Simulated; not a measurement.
# CdSi: which structure is lowest, part 2 of 4

Aim: relax 2 candidate structures of CdSi by the same steps and rank them by energy.

DFT PBE, scalar-relativistic, plane waves, PAW.

## 4. The relaxation (candidate A)

input.yaml

```yaml
crystal:
  lattice:
    - [4.1655266157, 0.0, 0.0]
    - [-2.0827633078, 3.6074518693, 0.0]
    - [0.0, 0.0, 5.8346749912]
  atoms:
    - { symbol: Cd, position: [0.0, 0.0, 0.0] }
    - { symbol: Cd, position: [0.0, 0.0, 0.5] }
    - { symbol: Si, position: [0.3333333333, 0.6666666667, 0.25] }
    - { symbol: Si, position: [0.6666666667, 0.3333333333, 0.75] }
basis:
  ecutwfc: 420
kpoints:
  mp_grid: { grid: [12, 12, 8] }
hamiltonian:
  xc: pbe
scf:
  occupations: { method: gaussian, width: 0.1 }
output:
  forces: true
  stress: true
  eigenvalues: true
relax:
  adjacent_minimum: "off"
  f_tol: 0.01
  max_steps: 80
  cell: { stress_tol: 0.05 }
```

Standard output:

```text
Warning: RAYON_NUM_THREADS=1 ignored (pool sized by the plan → 1); use --threads N
Engine: dft, aarch64-unknown-linux-gnu
Pseudopotentials: kind: paw
Pseudopotential: Cd, paw, valence charge 20, recommended cutoff 420 eV (normal), Cd.paw
Pseudopotential: Si, paw, valence charge 4, recommended cutoff 420 eV (normal), Si.paw
Functional definition: PBE
  parameter kappa = 0.804
  parameter beta = 0.06672455060314922
  exchange = pbe_x(kappa = kappa, mu = beta*pi^2/3)
  correlation = pbe_c(beta = beta)
Crystal: 4 atoms, lattice volume = 87.677 Å³
Basis set: ecut = 420 eV, 1657 PW (Γ), exchange–correlation on 60×60×80 points (8 copies of the dense FFT grid, shifted against one another)
Bands: 29, of which v1, the nominal top of the filled ones, is band 24 counted from 1 (23 counted from 0)
Symmetry: 24 space group operations
Space group: P63/mmc (ITA 194), of the structure as read, at distance tolerance 4.4e-5 Å
k-points: 95 of 1152
Non-local potential: Cd, projectors of the file, l = 0: 3, l = 1: 2, l = 2: 2, l = 3: 1
Non-local potential: Si, projectors of the file, l = 0: 2, l = 1: 2, l = 2: 2
PAW form: soft (Blöchl's): semilocal exchange-correlation on the pseudo side does not see the compensation charge
PAW one-centre angular grid: Cd, 590 points (default); XC on 64 Gauss nodes
PAW one-centre angular grid: Si, 110 points (default); XC on 64 Gauss nodes
Initial density: superposition of atomic densities (neutral atoms: chi_scale 0, normalization atom), corrected by the library's trained network
Initial wavefunctions: pseudopotential atomic-orbital guess
Functional: x = pbe(κ = 0.804, μ = 0.2195149727645171), c = pbe(β = 0.06672455060314922)
SCF iter   1: F=—  HF=-17778.270685 eV  |F-HF|=—  |Δ(HF+E_count)|=         —  Δρ=1.60e-3  dr2=2.64e-3  ethr=1.77e-3  ⟨swp⟩=5.6  Hψ=10832  notcnv=0
preconditioner: auto → Kerker (q_TF=auto, 2.468 Å⁻¹)  [metal: Δε(μ)=0.034 eV  Ē_g=9.892 eV  σ=0.100 eV  W_gap=0.19  n_scr=22 (ndim 8)  ℏωp=22.4 eV  f_vac=0.009  D(μ)=1.62/eV (n_scr^D=8)]
SCF iter   2: F=—  HF=-17778.271881 eV  |F-HF|=—  |Δ(HF+E_count)|=   1.20e-3  Δρ=8.29e-4  dr2=8.97e-4  ethr=5.51e-6  ⟨swp⟩=2.2  Hψ=4833  notcnv=0
SCF iter   3: F=—  HF=-17778.272027 eV  |F-HF|=—  |Δ(HF+E_count)|=   1.46e-4  Δρ=3.87e-4  dr2=2.22e-4  ethr=1.87e-6  ⟨swp⟩=2.0  Hψ=3231  notcnv=0
SCF iter   4: F=—  HF=-17778.272070 eV  |F-HF|=—  |Δ(HF+E_count)|=   4.28e-5  Δρ=1.16e-4  dr2=2.43e-5  ethr=4.62e-7  ⟨swp⟩=2.2  Hψ=3590  notcnv=0
SCF iter   5: F=—  HF=-17778.272087 eV  |F-HF|=—  |Δ(HF+E_count)|=   1.74e-5  Δρ=3.78e-5  dr2=8.20e-7  ethr=5.06e-8  ⟨swp⟩=2.0  Hψ=3925  notcnv=0
SCF iter   6: F=-17778.272088 eV  HF=-17778.272088 eV  |F-HF|=4.75e-8  |Δ(HF+E_count)|=   5.05e-7  Δρ=7.47e-6  dr2=4.68e-8  ethr=2.08e-10  ⟨swp⟩=5.3  Hψ=12017  notcnv=0
SCF 1 converged in 6 iterations: F = -17778.272088 eV  dr2 = 4.68e-8
relax step   1: F+E_penalty+E_count = -17778.27208776 eV  Δ(F+E_penalty+E_count) = +0.000e0 eV  max|allowed force component| = 1.018e-16 eV/Å  Δτ_max = 0.0000 Å  P = -0.066 GPa  Ω = 87.677 Å³  (6 SCF iters, dr2 threshold 1.00e-7 eV, accepted)
Crystal: 4 atoms, lattice volume = 87.517 Å³
Basis set: ecut = 420 eV, 1669 PW (Γ), exchange–correlation on 60×60×80 points (8 copies of the dense FFT grid, shifted against one another)
Initial density: handed on by an earlier stage of this run
Initial wavefunctions: those handed on with the density
iter 1 solved again at ethr=8.23e-8 eV; its pass at ethr=3.10e-3 eV (dr2=3.95e-5 eV) is discarded
SCF iter   1: F=—  HF=-17778.273362 eV  |F-HF|=—  |Δ(HF+E_count)|=         —  Δρ=2.59e-4  dr2=4.10e-5  ethr=8.23e-8  ⟨swp⟩=2.1  Hψ=15518  notcnv=0
preconditioner: auto → Kerker (q_TF=auto, 2.468 Å⁻¹)  [metal: Δε(μ)=0.018 eV  Ē_g=9.890 eV  σ=0.100 eV  W_gap=0.10  n_scr=22 (ndim 8)  ℏωp=22.5 eV  f_vac=0.005  D(μ)=1.47/eV (n_scr^D=8)]
SCF iter   2: F=—  HF=-17778.273359 eV  |F-HF|=—  |Δ(HF+E_count)|=   2.77e-6  Δρ=1.42e-4  dr2=1.12e-5  ethr=8.23e-8  ⟨swp⟩=2.0  Hψ=3827  notcnv=0
SCF iter   3: F=—  HF=-17778.273362 eV  |F-HF|=—  |Δ(HF+E_count)|=   2.86e-6  Δρ=3.95e-5  dr2=1.04e-6  ethr=2.34e-8  ⟨swp⟩=1.0  Hψ=2773  notcnv=0
SCF iter   4: F=-17778.273363 eV  HF=-17778.273363 eV  |F-HF|=1.82e-8  |Δ(HF+E_count)|=   3.65e-7  Δρ=8.02e-6  dr2=8.42e-8  ethr=8.33e-10  ⟨swp⟩=5.0  Hψ=10958  notcnv=0
SCF 2 converged in 4 iterations: F = -17778.273363 eV  dr2 = 8.42e-8
relax step   2: F+E_penalty+E_count = -17778.27336268 eV  Δ(F+E_penalty+E_count) = -1.275e-3 eV  max|allowed force component| = 1.665e-16 eV/Å  Δτ_max = 0.0000 Å  P = +0.064 GPa  Ω = 87.517 Å³  energy of the carried Pulay correction = +4.446e-5 eV  (4 SCF iters, dr2 threshold 4.00e-7 eV, accepted)
Crystal: 4 atoms, lattice volume = 87.659 Å³
iter 1 solved again at ethr=1.15e-8 eV; its pass at ethr=3.10e-3 eV (dr2=5.50e-6 eV) is discarded
SCF iter   1: F=—  HF=-17778.273345 eV  |F-HF|=—  |Δ(HF+E_count)|=         —  Δρ=9.99e-5  dr2=1.23e-5  ethr=1.15e-8  ⟨swp⟩=2.0  Hψ=12950  notcnv=0
eigensolver tolerance schedule calibrated: the retry pair's looser diagonalisation under-reported the residual by θ = 0.55 (0.10/decade); ethr = c·dr2/N_el runs at the constant in force after the calibration composes with the one it found (an armed cap, an earlier calibration), c = 9.7e-2
preconditioner: auto → Kerker (q_TF=auto, 2.468 Å⁻¹)  [metal: Δε(μ)=0.017 eV  Ē_g=9.887 eV  σ=0.100 eV  W_gap=0.09  n_scr=22 (ndim 8)  ℏωp=22.4 eV  f_vac=0.005  D(μ)=1.48/eV (n_scr^D=8)]
SCF iter   2: F=—  HF=-17778.273340 eV  |F-HF|=—  |Δ(HF+E_count)|=   5.40e-6  Δρ=3.76e-5  dr2=2.27e-6  ethr=1.15e-8  ⟨swp⟩=2.0  Hψ=4231  notcnv=0
SCF iter   3: F=—  HF=-17778.273339 eV  |F-HF|=—  |Δ(HF+E_count)|=   7.35e-7  Δρ=1.41e-5  dr2=2.51e-7  ethr=4.60e-9  ⟨swp⟩=2.4  Hψ=3721  notcnv=0
SCF iter   4: F=-17778.273339 eV  HF=-17778.273339 eV  |F-HF|=8.69e-10  |Δ(HF+E_count)|=   5.33e-8  Δρ=3.29e-6  dr2=6.24e-9  ethr=3.01e-11  ⟨swp⟩=3.0  Hψ=11453  notcnv=0
SCF 3 converged in 4 iterations: F = -17778.273339 eV  dr2 = 6.24e-9
relax step   3: F+E_penalty+E_count = -17778.27333891 eV  Δ(F+E_penalty+E_count) = +2.378e-5 eV  max|allowed force component| = 5.274e-16 eV/Å  Δτ_max = 0.0000 Å  P = -0.032 GPa  Ω = 87.659 Å³  energy of the carried Pulay correction = +5.841e-6 eV  (4 SCF iters, dr2 threshold 1.49e-8 eV, accepted)
Initial wavefunctions: pseudopotential atomic-orbital guess (no wavefunctions were taken with the density)
iter 1 solved again at ethr=2.51e-8 eV; its pass at ethr=3.10e-3 eV (dr2=1.20e-5 eV) is discarded
SCF iter   1: F=—  HF=-17778.273329 eV  |F-HF|=—  |Δ(HF+E_count)|=         —  Δρ=1.28e-5  dr2=2.67e-8  ethr=2.51e-8  ⟨swp⟩=3.2  Hψ=18271  notcnv=0
preconditioner: auto → Kerker (q_TF=auto, 2.468 Å⁻¹)  [metal: Δε(μ)=0.017 eV  Ē_g=9.885 eV  σ=0.100 eV  W_gap=0.10  n_scr=22 (ndim 8)  ℏωp=22.4 eV  f_vac=0.005  D(μ)=1.48/eV (n_scr^D=8)]
SCF iter   2: F=—  HF=-17778.273329 eV  |F-HF|=—  |Δ(HF+E_count)|=   2.38e-7  Δρ=6.97e-6  dr2=8.56e-9  ethr=5.56e-11  ⟨swp⟩=2.3  Hψ=4623  notcnv=0
SCF iter   3: F=—  HF=-17778.273329 eV  |F-HF|=—  |Δ(HF+E_count)|=   2.18e-8  Δρ=6.37e-7  dr2=3.61e-10  ethr=1.78e-11  ⟨swp⟩=2.0  Hψ=4693  notcnv=0
SCF iter   4: F=—  HF=-17778.273329 eV  |F-HF|=—  |Δ(HF+E_count)|=  1.67e-10  Δρ=3.16e-7  dr2=1.14e-10  ethr=1.00e-12  ⟨swp⟩=2.1  Hψ=4195  notcnv=0
SCF iter   5: F=-17778.273329 eV  HF=-17778.273329 eV  |F-HF|=1.09e-11  |Δ(HF+E_count)|=  7.28e-11  Δρ=1.40e-7  dr2=2.49e-11  ethr=1.00e-12  ⟨swp⟩=4.2  Hψ=9555  notcnv=0
SCF 4 converged in 5 iterations: F = -17778.273329 eV  dr2 = 2.49e-11
relax step   4: F+E_penalty+E_count = -17778.27332916 eV  Δ(F+E_penalty+E_count) = +9.748e-6 eV  max|allowed force component| = 3.978e-16 eV/Å  Δτ_max = 0.0000 Å  P = -0.032 GPa  Ω = 87.659 Å³  stress off target by 3.36e-2 GPa  SCF on the basis re-selected at this cell (its energy is not comparable with the rows above)  (5 SCF iters)
basis re-selected at this cell: Δ(F+E_penalty+E_count) = +9.748e-6 eV, ΔP = -0.000 GPa vs the last step (what re-selecting the basis moved, of the pressure what is left beyond the Pulay correction that the steps carried, after the strain that the cell walked since its last selection, with what the two solves' SCF thresholds leave and, on support functions, any second-order correction that the steps lacked; it is no measure of the basis error at this ecutwfc). This SCF's stress stands 3.36e-2 GPa from its target on what of the cell is left free (relax.cell.stress_tol is 5.00e-2 GPa) and its largest allowed force component is 3.98e-16 eV/Å (relax.f_tol is 1.00e-2 eV/Å): within both
SCF converged after 5 iterations
Free energy (F): -17778.273329 eV
Harris-Foulkes:  -17778.273329 eV  (|F-HF|=1.09e-11)
Internal energy: -17778.265938 eV  (E = F + TS)
E sigma→0 (E₀):  -17778.269633 eV
Entropy (-TS):   -0.007391 eV (-1.848 meV/atom)
Fermi energy:    9.813524 eV
--- Per-component energies (eV) ---
  E_band       = -933.512108
  E_kinetic    = 1083.030132
  E_local      = -7750.599054  (includes V_loc(G=0)·N_el)
  E_nonlocal   = 115.557199
  E_hartree    = 3615.632696
  E_xc         = -462.846368
  E_vxc        = -535.379308  (∫ρ·V_xc dr)
  E_paw        = -9186.683598  (= ΣΔE_a)
  E_vpaw       = -1077.386472  (= ΣTr[D̂ρ^β])
  E_aug_tail   = 0.000042  (compensation charges beyond the density's cutoff)
  E_ewald      = -5192.356988
  E_smearing   = -0.007391  (= −TS)
  E_closure    = 0.000000  (closes the sum)
  Σ components = -17778.273329   (vs F -17778.273329, Δ=0.00e0)
--- Forces (eV/Å), atoms counted from 1 ---
  atom   1  Cd     0.00000000    -0.00000000     0.00000000
  atom   2  Cd     0.00000000    -0.00000000    -0.00000000
  atom   3  Si    -0.00000000    -0.00000000     0.00000000
  atom   4  Si     0.00000000     0.00000000    -0.00000000
  max |Σ_I F_I| component: 5.55e-17 eV/Å
--- Stress (GPa, compression-positive) ---
       -0.033553       0.000000       0.000000
        0.000000      -0.033553      -0.000000
        0.000000      -0.000000      -0.028399
  P = ⅓ Tr σ = -0.0318 GPa (-0.318 kbar)
--- Band table (eV; the first three rows and the last of 95) ---
  k-point 0: bands = ["-93.0520", "-93.0488", "-54.1474", "-54.0961", "-54.0870", "-54.0870", "-54.0828", "-54.0828", "-0.4030", "0.2927", "0.5576", "0.5576", "0.9395", "0.9395", "1.0667", "1.0667", "1.3263", "1.4025", "1.4025", "2.8409", "5.8210", "10.1803", "10.1803", "11.2289", "11.2289", "12.3514", "12.3747", "12.4933", "14.8608"]
  k-point 1: bands = ["-93.0519", "-93.0489", "-54.1455", "-54.0981", "-54.0869", "-54.0869", "-54.0830", "-54.0830", "-0.3309", "0.3317", "0.5821", "0.5821", "0.9486", "0.9486", "1.0559", "1.0559", "1.2755", "1.3720", "1.3720", "2.5783", "6.1576", "10.2487", "10.2487", "11.2235", "11.2235", "11.7396", "12.4334", "12.9471", "14.7620"]
  k-point 2: bands = ["-93.0515", "-93.0493", "-54.1399", "-54.1037", "-54.0864", "-54.0864", "-54.0835", "-54.0835", "-0.1196", "0.4469", "0.6518", "0.6518", "0.9755", "0.9755", "1.0226", "1.0226", "1.1317", "1.2900", "1.2900", "2.0146", "6.9416", "10.4362", "10.4362", "10.8981", "11.1950", "11.1950", "12.6645", "13.2692", "14.5635"]
  k-point 94: bands = ["-93.0504", "-93.0504", "-54.1218", "-54.1218", "-54.0852", "-54.0852", "-54.0852", "-54.0852", "0.3585", "0.3585", "0.8491", "0.8491", "0.9617", "0.9617", "1.0571", "1.0571", "1.1362", "1.1362", "3.7209", "3.7209", "5.1071", "5.1071", "6.7085", "6.7085", "12.2385", "12.2385", "14.6588", "14.6588", "14.8161"]
--- Relaxed structure (3 steps of the walk, 3 accepted, 1 SCFs on fresh bases) ---
  F+E_penalty+E_count = -17778.27332916 eV   max|allowed force component| = 3.978e-16 eV/Å   (the final SCF, on the basis selected at the relaxed cell)
  cell:  # Å, volume = 87.6588 Å³
    - [4.180331776744914, -2.8970323811542314e-11, 1.9893667641567017e-30]
    - [-2.0901658883473684, 3.6202735149229195, -2.4869127248580734e-19]
    - [-1.011784690203373e-33, -4.022320465140619e-19, 5.792199419260117]
  atoms:
    - { symbol: Cd, position: [-1.0409773431090331e-35, 7.646653399250849e-35, 2.5787773463335423e-37] }
    - { symbol: Cd, position: [-3.009265538105056e-35, 7.222237291452134e-35, 0.5] }
    - { symbol: Si, position: [0.3333333333333332, 0.6666666666666666, 0.25] }
    - { symbol: Si, position: [0.6666666666666665, 0.33333333333333337, 0.75] }
```

Wall time 44 s (1 thread of an Arm CPU, shared host); peak memory 0.47 GiB.

The steps of the relaxation:

| step | E - E(step 1) (eV/cell) | largest force component (eV/Å) | pressure (GPa) | volume (Å³) |
| --- | --- | --- | --- | --- |
| 1 | 0.0000 | 0.0000 | -0.07 | 87.68 |
| 2 | -0.0013 | 0.0000 | 0.06 | 87.52 |
| 3 | -0.0013 | 0.0000 | -0.03 | 87.66 |
| 4 | -0.0012 | 0.0000 | -0.03 | 87.66 |

Step 1 is the start. Step 4 repeats the geometry before it on a plane-wave basis chosen anew for that cell, so its energy need not be comparable with the rows above.

|  | before | after | change |
| --- | --- | --- | --- |
| a (Å) | 4.166 | 4.180 | +0.4 % |
| b (Å) | 4.166 | 4.180 | +0.4 % |
| c (Å) | 5.835 | 5.792 | -0.7 % |
| volume (Å³/atom) | 21.92 | 21.91 | 0.0 % |
| shortest distance (Å) | 2.813 | 2.815 | +0.1 % |
| space group (0.01 Å) | P6_3/mmc | P6_3/mmc | same |

Forces and stress were held to the start's 24 operations: a distortion of lower symmetry was not tested.

## 5. Candidate B: LiO type (P6_3/mmc, No. 194)

It takes space group P6_3/mmc (No. 194, hexagonal). Conventional cell: a = 4.230 Å, b = 4.230 Å, c = 10.300 Å, α = 90.00°, β = 90.00°, γ = 120.00°. Around Cd (site symmetry -6m2) lie 6 Si at 2.65 Å. Cd (site symmetry -3m) has 6 Si at 2.90 Å as nearest neighbours. Si (site symmetry 3m) has 1 Si at 2.04 Å and 6 Cd at 2.65 to 2.90 Å as nearest neighbours.

```xyz
8
Lattice="4.2303 0.0000 0.0000 -2.1151 3.6635 0.0000 0.0000 0.0000 10.2996" Properties=species:S:1:pos:R:3 pbc="T T T"
Cd    0.0000    2.4423    7.7247
Cd    2.1151    1.2212    2.5749
Cd    0.0000    0.0000    0.0000
Cd    0.0000    0.0000    5.1498
Si    0.0000    2.4423    1.5552
Si    0.0000    2.4423    3.5946
Si    2.1151    1.2212    8.7444
Si    2.1151    1.2212    6.7051
```

## 6. Quick check of gap, pressure and forces (candidate B)

input.yaml

```yaml
crystal:
  lattice:
    - [4.2302573556, 0.0, 0.0]
    - [-2.1151286777, 3.6635103345, 0.0]
    - [0.0, 0.0, 10.2996425466]
  atoms:
    - { symbol: Cd, position: [0.3333333333, 0.6666666667, 0.75] }
    - { symbol: Cd, position: [0.6666666667, 0.3333333333, 0.25] }
    - { symbol: Cd, position: [0.0, 0.0, 0.0] }
    - { symbol: Cd, position: [0.0, 0.0, 0.5] }
    - { symbol: Si, position: [0.3333333333, 0.6666666667, 0.151] }
    - { symbol: Si, position: [0.3333333333, 0.6666666667, 0.349] }
    - { symbol: Si, position: [0.6666666667, 0.3333333333, 0.849] }
    - { symbol: Si, position: [0.6666666667, 0.3333333333, 0.651] }
basis:
  ecutwfc: 420
kpoints:
  mp_grid: { grid: [6, 6, 2] }
hamiltonian:
  xc: pbe
scf:
  occupations: { method: gaussian, width: 0.1 }
  lower_state_search: "off"
output:
  forces: true
  stress: true
  eigenvalues: true
```

Standard output (excerpt; [...] marks lines left out):

```text
Warning: RAYON_NUM_THREADS=1 ignored (pool sized by the plan → 1); use --threads N
[...]
[... 4 set-up lines as earlier in the session ...]
[...]
Crystal: 8 atoms, lattice volume = 159.620 Å³
[...]
  atom   5  Si    -0.00000000     0.00000000    -4.99819079
  atom   6  Si    -0.00000000     0.00000000     4.99819079
  atom   7  Si     0.00000000    -0.00000000     4.99819079
  atom   8  Si     0.00000000    -0.00000000    -4.99819079
[...]
--- Stress (GPa, compression-positive) ---
        5.598245      -0.000000       0.000000
       -0.000000       5.598245       0.000000
        0.000000       0.000000      24.549559
  P = ⅓ Tr σ = 11.9153 GPa (119.153 kbar)
--- Band table (eV; the first three rows and the last of 14) ---
[...]
```

It took 7.3 s on 1 thread of an Arm CPU, shared host; peak memory 0.42 GiB.

The probe gives pressure 11.9 GPa, largest force 5.00 eV/Å, gap on this mesh none (metal). Stress or forces are large, so a loose relaxation on a coarse mesh comes first.

[end of part 2 of 4]
